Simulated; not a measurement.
# AlBrFH4N: two geometries relaxed, part 2 of 2

Aim: relax the geometries before and after the reaction (ligand exchange), and see whether they are two minima and how far apart in energy. Meant to form: Al1–Br7, H8–N2; to break: Al1–N2, H8–Br7. The start is a guess near the saddle point, from which both ends are pulled out.

RKS revPBE/def2-SVP. Earlier steps stand in the parts before.

## 4. A restrained relaxation towards end B

Springs on the bonds that form and break draw the guess towards this end; the thresholds are loose.

input.yaml reads:

```yaml
crystal:
  periodic: [false, false, false]
  atoms:
    - { symbol: Al, position_ang: [0.0, 0.0, 0.0] }
    - { symbol: "N", position_ang: [0.0, 0.0, 2.27] }
    - { symbol: H, position_ang: [-0.877, -0.2713, 2.8] }
    - { symbol: H, position_ang: [0.877, 0.2713, 2.8] }
    - { symbol: H, position_ang: [1.351, 0.0, -0.78] }
    - { symbol: F, position_ang: [-1.4635, 0.0, -0.845] }
    - { symbol: Br, position_ang: [-0.339, 2.5493, 0.8545] }
    - { symbol: H, position_ang: [-0.1688, 1.2694, 2.0782] }
basis:
  gaussian: { orbitals: def2-SVP }
hamiltonian:
  xc: revpbe
relax:
  f_tol: 0.15
  max_steps: 25
  restrain:
    - { distance: [0, 6], at: 2.41, k: 30.0 }
    - { distance: [7, 1], at: 1.06, k: 30.0 }
    - { distance: [0, 1], at: 3.12, k: 30.0 }
    - { distance: [7, 6], at: 2.75, k: 30.0 }
output:
  orbitals: {}
```

Launch:

```sh
> dft run input.yaml --threads 2 --pin off --max-ram 3072MiB --backend cpu --events-out ev --progress --plain --runs-dir out
```

Output:

```text
Warning: RAYON_NUM_THREADS=2 ignored (pool sized by the plan → 2); use --threads N
The last accepted step is kept in <dir> (removed where the run ends without a failure and the disk answers)
Engine: dft, aarch64-unknown-linux-gnu
Functional definition: revPBE
  parameter kappa = 1.245
  parameter beta = 0.06672455060314922
  exchange = pbe_x(kappa = kappa, mu = beta*pi^2/3)
  correlation = pbe_c(beta = beta)
1090 factors; their error is unknown
mean field evaluation 1: about -80887.2845 eV, gradient 6.4e1 eV
mean field evaluation 2: about -80852.7868 eV, gradient 1.4e2 eV
mean field evaluation 4: about -80895.1218 eV, gradient 9.5e0 eV
mean field evaluation 8: about -80895.2994 eV, gradient 1.7e-1 eV
mean field evaluation 16: about -80895.2064 eV, gradient 2.3e-4 eV
mean field -80895.20635731 eV, -2972.8440008907 hartree, gradient 1.9e-5 eV, S^2 0.000000; 0 other end points of the search recorded, 0 dependent functions left out
the calculation of the forces begins
reference -80895.20640747 eV, -2972.8440027343 hartree; 34, 34 occupied and 64, 64 virtual orbitals, 1090 factors
relax step   1: F+E_penalty+E_count = -80895.20635731 eV  Δ(F+E_penalty+E_count) = +0.000e0 eV  max|allowed force component| = 2.313e0 eV/Å  E_restraint = 27.15971071 eV  max|allowed force component, restraints' pulls added| = 3.003e1 eV/Å  Δτ_max = 0.0000 Å  (28 SCF iters, accepted)
  distance Al 0 - Br 6 = 2.7100 Å
  distance H 7 - N 1 = 1.2949 Å
  distance Al 0 - N 1 = 2.2700 Å
  distance H 7 - Br 6 = 1.7789 Å
these checks for a lower state are left out or cut short: starts, cluster_reference, orbital_swaps, neighbouring_geometries, increment
1090 factors; their error is unknown
mean field -80895.40514190 eV, -2972.8513060900 hartree, gradient 8.7e-6 eV, S^2 0.000000; 0 other end points of the search recorded, 0 dependent functions left out
the calculation of the forces begins
reference -80895.40519198 eV, -2972.8513079303 hartree; 34, 34 occupied and 64, 64 virtual orbitals, 1090 factors
relax step   2: F+E_penalty+E_count = -80895.40514190 eV  Δ(F+E_penalty+E_count) = -1.988e-1 eV  max|allowed force component| = 3.597e0 eV/Å  E_restraint = 12.11098608 eV  max|allowed force component, restraints' pulls added| = 1.711e1 eV/Å  Δτ_max = 0.1950 Å  (35 SCF iters, accepted)
  distance Al 0 - Br 6 = 2.6564 Å
  distance H 7 - N 1 = 1.1389 Å
  distance Al 0 - N 1 = 2.5210 Å
  distance H 7 - Br 6 = 2.1322 Å
these checks for a lower state are left out or cut short: starts, cluster_reference, orbital_swaps, neighbouring_geometries, increment
1090 factors; their error is unknown
mean field evaluation 32: about -80895.4695 eV, gradient 3.4e-5 eV
mean field -80895.46947102 eV, -2972.8536701414 hartree, gradient 5.5e-6 eV, S^2 0.000000; 0 other end points of the search recorded, 0 dependent functions left out
the calculation of the forces begins
reference -80895.46952133 eV, -2972.8536719902 hartree; 34, 34 occupied and 64, 64 virtual orbitals, 1090 factors
relax step   3: F+E_penalty+E_count = -80895.46947102 eV  Δ(F+E_penalty+E_count) = -6.433e-2 eV  max|allowed force component| = 3.630e0 eV/Å  E_restraint = 3.49800628 eV  max|allowed force component, restraints' pulls added| = 8.421e0 eV/Å  Δτ_max = 0.1949 Å  (35 SCF iters, accepted)
  distance Al 0 - Br 6 = 2.5366 Å
  distance H 7 - N 1 = 1.0093 Å
  distance Al 0 - N 1 = 2.7730 Å
  distance H 7 - Br 6 = 2.4431 Å
these checks for a lower state are left out or cut short: starts, cluster_reference, orbital_swaps, neighbouring_geometries, increment
1090 factors; their error is unknown
mean field -80895.77791902 eV, -2972.8650053962 hartree, gradient 9.2e-6 eV, S^2 0.000000; 0 other end points of the search recorded, 0 dependent functions left out
the calculation of the forces begins
reference -80895.77797011 eV, -2972.8650072738 hartree; 34, 34 occupied and 64, 64 virtual orbitals, 1090 factors
relax step   4: F+E_penalty+E_count = -80895.77791902 eV  Δ(F+E_penalty+E_count) = -3.084e-1 eV  max|allowed force component| = 3.008e0 eV/Å  E_restraint = 0.41830569 eV  max|allowed force component, restraints' pulls added| = 2.665e0 eV/Å  Δτ_max = 0.1947 Å  (29 SCF iters, accepted)
  distance Al 0 - Br 6 = 2.4203 Å
  distance H 7 - N 1 = 1.0261 Å
  distance Al 0 - N 1 = 2.9888 Å
  distance H 7 - Br 6 = 2.6530 Å
these checks for a lower state are left out or cut short: starts, cluster_reference, orbital_swaps, neighbouring_geometries, increment
1090 factors; their error is unknown
mean field -80896.24939358 eV, -2972.8823317669 hartree, gradient 5.3e-6 eV, S^2 0.000000; 0 other end points of the search recorded, 0 dependent functions left out
the calculation of the forces begins
reference -80896.24944541 eV, -2972.8823336717 hartree; 34, 34 occupied and 64, 64 virtual orbitals, 1090 factors
relax step   5: F+E_penalty+E_count = -80896.24939358 eV  Δ(F+E_penalty+E_count) = -4.715e-1 eV  max|allowed force component| = 2.261e0 eV/Å  E_restraint = 0.02977702 eV  max|allowed force component, restraints' pulls added| = 2.250e0 eV/Å  Δτ_max = 0.1962 Å  (35 SCF iters, accepted)
  distance Al 0 - Br 6 = 2.3782 Å
  distance H 7 - N 1 = 1.0594 Å
  distance Al 0 - N 1 = 3.1034 Å
  distance H 7 - Br 6 = 2.7764 Å
these checks for a lower state are left out or cut short: starts, cluster_reference, orbital_swaps, neighbouring_geometries, increment
1090 factors; their error is unknown
mean field -80895.79202875 eV, -2972.8655239193 hartree, gradient 6.5e-6 eV, S^2 0.000000; 0 other end points of the search recorded, 0 dependent functions left out
the calculation of the forces begins
reference -80895.79208116 eV, -2972.8655258452 hartree; 34, 34 occupied and 64, 64 virtual orbitals, 1090 factors
relax step   6: F+E_penalty+E_count = -80895.79202875 eV  Δ(F+E_penalty+E_count) = +4.574e-1 eV  max|allowed force component| = 6.547e0 eV/Å  E_restraint = 0.03359154 eV  max|allowed force component, restraints' pulls added| = 6.630e0 eV/Å  Δτ_max = 0.1943 Å  (35 SCF iters, rejected (line search))
  distance Al 0 - Br 6 = 2.3801 Å
  distance H 7 - N 1 = 1.0466 Å
  distance Al 0 - N 1 = 3.1109 Å
  distance H 7 - Br 6 = 2.7829 Å
these checks for a lower state are left out or cut short: starts, cluster_reference, orbital_swaps, neighbouring_geometries, increment
1090 factors; their error is unknown
mean field evaluation 64: about -80896.4098 eV, gradient 6.1e-6 eV
mean field -80896.40978866 eV, -2972.8882261771 hartree, gradient 6.1e-6 eV, S^2 0.000000; 0 other end points of the search recorded, 0 dependent functions left out
the calculation of the forces begins
reference -80896.40984111 eV, -2972.8882281047 hartree; 34, 34 occupied and 64, 64 virtual orbitals, 1090 factors
relax step   7: F+E_penalty+E_count = -80896.40978866 eV  Δ(F+E_penalty+E_count) = -1.604e-1 eV  max|allowed force component| = 1.174e0 eV/Å  E_restraint = 0.02687343 eV  max|allowed force component, restraints' pulls added| = 9.539e-1 eV/Å  Δτ_max = 0.0943 Å  (29 SCF iters, accepted)
  distance Al 0 - Br 6 = 2.3817 Å
  distance H 7 - N 1 = 1.0490 Å
  distance Al 0 - N 1 = 3.0937 Å
  distance H 7 - Br 6 = 2.7632 Å
these checks for a lower state are left out or cut short: starts, cluster_reference, orbital_swaps, neighbouring_geometries, increment
1090 factors; their error is unknown
mean field -80896.46467513 eV, -2972.8902432178 hartree, gradient 7.1e-6 eV, S^2 0.000000; 0 other end points of the search recorded, 0 dependent functions left out
the calculation of the forces begins
reference -80896.46472802 eV, -2972.8902451615 hartree; 34, 34 occupied and 64, 64 virtual orbitals, 1090 factors
relax step   8: F+E_penalty+E_count = -80896.46467513 eV  Δ(F+E_penalty+E_count) = -5.489e-2 eV  max|allowed force component| = 1.065e0 eV/Å  E_restraint = 0.02851808 eV  max|allowed force component, restraints' pulls added| = 4.593e-1 eV/Å  Δτ_max = 0.0970 Å  (29 SCF iters, accepted)
  distance Al 0 - Br 6 = 2.3824 Å
  distance H 7 - N 1 = 1.0455 Å
  distance Al 0 - N 1 = 3.0905 Å
  distance H 7 - Br 6 = 2.7577 Å
these checks for a lower state are left out or cut short: starts, cluster_reference, orbital_swaps, neighbouring_geometries, increment
1090 factors; their error is unknown
mean field -80896.45790046 eV, -2972.8899942532 hartree, gradient 8.8e-6 eV, S^2 0.000000; 0 other end points of the search recorded, 0 dependent functions left out
the calculation of the forces begins
reference -80896.45795342 eV, -2972.8899961995 hartree; 34, 34 occupied and 64, 64 virtual orbitals, 1090 factors
relax step   9: F+E_penalty+E_count = -80896.45790046 eV  Δ(F+E_penalty+E_count) = +6.775e-3 eV  max|allowed force component| = 1.003e0 eV/Å  E_restraint = 0.02414972 eV  max|allowed force component, restraints' pulls added| = 1.776e-1 eV/Å  Δτ_max = 0.1500 Å  (28 SCF iters, rejected (line search))
  distance Al 0 - Br 6 = 2.3825 Å
  distance H 7 - N 1 = 1.0456 Å
  distance Al 0 - N 1 = 3.0956 Å
  distance H 7 - Br 6 = 2.7572 Å
these checks for a lower state are left out or cut short: starts, cluster_reference, orbital_swaps, neighbouring_geometries, increment
1090 factors; their error is unknown
mean field -80896.47045598 eV, -2972.8904556602 hartree, gradient 6.1e-6 eV, S^2 0.000000; 0 other end points of the search recorded, 0 dependent functions left out
the calculation of the forces begins
reference -80896.47050873 eV, -2972.8904575985 hartree; 34, 34 occupied and 64, 64 virtual orbitals, 1090 factors
relax step  10: F+E_penalty+E_count = -80896.47045598 eV  Δ(F+E_penalty+E_count) = -5.781e-3 eV  max|allowed force component| = 1.117e0 eV/Å  E_restraint = 0.02701605 eV  max|allowed force component, restraints' pulls added| = 1.244e-1 eV/Å  Δτ_max = 0.0746 Å  (29 SCF iters, accepted)
  distance Al 0 - Br 6 = 2.3832 Å
  distance H 7 - N 1 = 1.0431 Å
  distance Al 0 - N 1 = 3.0920 Å
  distance H 7 - Br 6 = 2.7537 Å
1090 factors; their error is unknown
mean field evaluation 96: about -80896.5632 eV, gradient 1.4e-1 eV
mean field -80896.47045598 eV, -2972.8904556602 hartree, gradient 7.4e-6 eV, S^2 0.000000; 1 other end points of the search recorded, 0 dependent functions left out
the calculation of the forces begins
reference -80896.47050873 eV, -2972.8904575985 hartree; 34, 34 occupied and 64, 64 virtual orbitals, 1090 factors
Total energy: -80896.47050873 eV, -2972.8904575985 hartree
Atom 0 at    -0.053188     0.546819    -0.512715 Å, force    -0.105984     0.628936     1.117052 eV/Å
Atom 1 at    -0.024996     0.094445     2.545910 Å, force    -0.073642     0.585107    -0.869703 eV/Å
Atom 2 at    -0.788036    -0.347145     3.071542 Å, force    -0.054185     0.022378     0.011979 eV/Å
Atom 3 at     0.844129    -0.073714     3.062204 Å, force     0.104519    -0.038473     0.061106 eV/Å
Atom 4 at     1.359078    -0.037004    -0.909925 Å, force     0.017175     0.012922    -0.039759 eV/Å
Atom 5 at    -1.469196    -0.251982    -0.950231 Å, force     0.005639     0.018069    -0.021334 eV/Å
Atom 6 at    -0.303862     2.761992     0.329788 Å, force     0.082995    -0.673415    -0.476336 eV/Å
Atom 7 at    -0.184229     1.125289     2.541128 Å, force     0.023482    -0.555524     0.216994 eV/Å
Dipole moment:     0.240327    -0.180311     0.578706 e Å
```

It took 20 s on 2 threads of Arm Neoverse V1, shared host; peak memory 0.15 GiB.

The steps of the relaxation:

```csv
step,energy from step 1 (eV),largest force component (eV/Å)
1,0.0000,2.3133
2,-0.1988,3.5971
3,-0.2631,3.6296
4,-0.5716,3.0083
5,-1.0430,2.2605
6x,-0.5857,6.5474
7,-1.2034,1.1741
8,-1.2583,1.0652
9x,-1.2515,1.0034
10,-1.2641,1.1171
```

Step 1 is the start. 2 steps were tried and not accepted (marked x). Energies and forces in the table leave out the springs, which the log lists apart; the run stops on the force with the springs' pull added.

After: Bond lengths: N2–H3 1.026 Å, N2–H4 1.025 Å, Al1–H5 1.579 Å, Al1–F6 1.684 Å, Al1–Br7 2.383 Å, N2–H8 1.043 Å. Angles: H3–N2–H4 107.6°, H3–N2–H8 108.3°, H4–N2–H8 107.1°, H5–Al1–F6 120.8°, H5–Al1–Br7 121.8°, F6–Al1–Br7 116.4°.

Pairs that crossed the distance rule for bonds on the way: came closer N2–H8; moved apart Al1–N2, Br7–H8.

## 5. End point B

It starts where the restrained run ended.

input.yaml reads:

```yaml
crystal:
  periodic: [false, false, false]
  atoms:
    - { symbol: Al, position_ang: [-0.053188, 0.546819, -0.512715] }
    - { symbol: "N", position_ang: [-0.024996, 0.094445, 2.54591] }
    - { symbol: H, position_ang: [-0.788036, -0.347145, 3.071542] }
    - { symbol: H, position_ang: [0.844129, -0.073714, 3.062204] }
    - { symbol: H, position_ang: [1.359078, -0.037004, -0.909925] }
    - { symbol: F, position_ang: [-1.469196, -0.251982, -0.950231] }
    - { symbol: Br, position_ang: [-0.303862, 2.761992, 0.329788] }
    - { symbol: H, position_ang: [-0.184229, 1.125289, 2.541128] }
basis:
  gaussian: { orbitals: def2-SVP }
hamiltonian:
  xc: revpbe
relax:
  f_tol: 0.03
  max_steps: 50
```

Launch:

```sh
> dft run input.yaml --threads 2 --pin off --max-ram 3072MiB --backend cpu --events-out ev --progress --plain --runs-dir out
```

Output, shortened:

```text
Warning: RAYON_NUM_THREADS=2 ignored (pool sized by the plan → 2); use --threads N
[...]
[... 1 set-up line as earlier in the session ...]
[...]
1090 factors; their error is unknown
[...]
mean field -80896.47047377 eV, -2972.8904563138 hartree, gradient 3.4e-5 eV, S^2 0.000000; 0 other end points of the search recorded, 0 dependent functions left out
[...]
reference -80896.47052670 eV, -2972.8904582592 hartree; 34, 34 occupied and 64, 64 virtual orbitals, 1090 factors
relax step   1: F+E_penalty+E_count = -80896.47047377 eV  Δ(F+E_penalty+E_count) = +0.000e0 eV  max|allowed force component| = 1.117e0 eV/Å  Δτ_max = 0.0000 Å  (27 SCF iters, accepted)
[...]
relax step   3: F+E_penalty+E_count = -80897.01762526 eV  Δ(F+E_penalty+E_count) = -2.920e-1 eV  max|allowed force component| = 5.949e-1 eV/Å  Δτ_max = 0.1952 Å  (28 SCF iters, accepted)
[...]
reference -80897.47535990 eV, -2972.9273851980 hartree; 34, 34 occupied and 64, 64 virtual orbitals, 1090 factors
Total energy: -80897.47535990 eV, -2972.9273851980 hartree
Atom 0 at    -0.027149     0.571610     0.090625 Å, force     0.018303    -0.005828    -0.005079 eV/Å
Atom 1 at    -0.036423     0.223656     2.140297 Å, force    -0.014991    -0.001786     0.007593 eV/Å
Atom 2 at    -0.798506    -0.436106     2.360426 Å, force     0.002508     0.003666    -0.000814 eV/Å
Atom 3 at     0.837208    -0.173741     2.515291 Å, force     0.005389    -0.001665    -0.002419 eV/Å
Atom 4 at     1.356941    -0.038210    -0.418160 Å, force    -0.001934     0.001638    -0.002738 eV/Å
Atom 5 at    -1.444206    -0.307518    -0.260547 Å, force    -0.006320    -0.000611     0.001293 eV/Å
Atom 6 at    -0.280729     2.880723     0.097224 Å, force    -0.003393     0.002995     0.001374 eV/Å
Atom 7 at    -0.227437     1.098285     2.652545 Å, force     0.000439     0.001593     0.000788 eV/Å
Dipole moment:     0.221067    -0.422944     1.195876 e Å
```

Run time: 20 s. Hardware: 2 threads of Arm Neoverse V1, shared host; peak memory 0.15 GiB.

Relaxation path:

```csv
step,energy from step 1 (eV),largest force component (eV/Å)
1,0.0000,1.1169
2,-0.2551,0.6840
3,-0.5472,0.5949
4,-0.8124,0.7521
5,-0.9581,0.8886
6,-0.9937,0.3554
7,-1.0010,0.1279
8,-1.0035,0.0734
9,-1.0047,0.0407
10,-1.0048,0.0183
```

Step 1 is the start.

After: Bond lengths: Al1–N2 2.079 Å, N2–H3 1.032 Å, N2–H4 1.030 Å, Al1–H5 1.596 Å, Al1–F6 1.704 Å, Al1–Br7 2.323 Å, N2–H8 1.031 Å. Angles: Al1–N2–H3 108.7°, Al1–N2–H4 114.8°, Al1–N2–H8 110.4°, H3–N2–H4 107.6°, H3–N2–H8 107.4°, H4–N2–H8 107.7°, N2–Al1–H5 104.7°, N2–Al1–F6 96.5°, N2–Al1–Br7 99.4°, H5–Al1–F6 117.3°, H5–Al1–Br7 118.4°, F6–Al1–Br7 115.0°.

Pairs that crossed the distance rule for bonds on the way: came closer Al1–N2.

## 6. What came out

The summary covers parts 1 to 2.

| quantity | value |
| --- | --- |
| end A | 14 moves, 2.000 eV lower |
| end B | 9 moves, 1.005 eV lower |
| largest difference between the ends | 0.04 Å |
| end B relative to end A | -0.000 eV |

Both starts fell into the same minimum (no atom differs by more than 0.04 Å), so from this start no second minimum was found and no band was run; another arrangement could still be one.
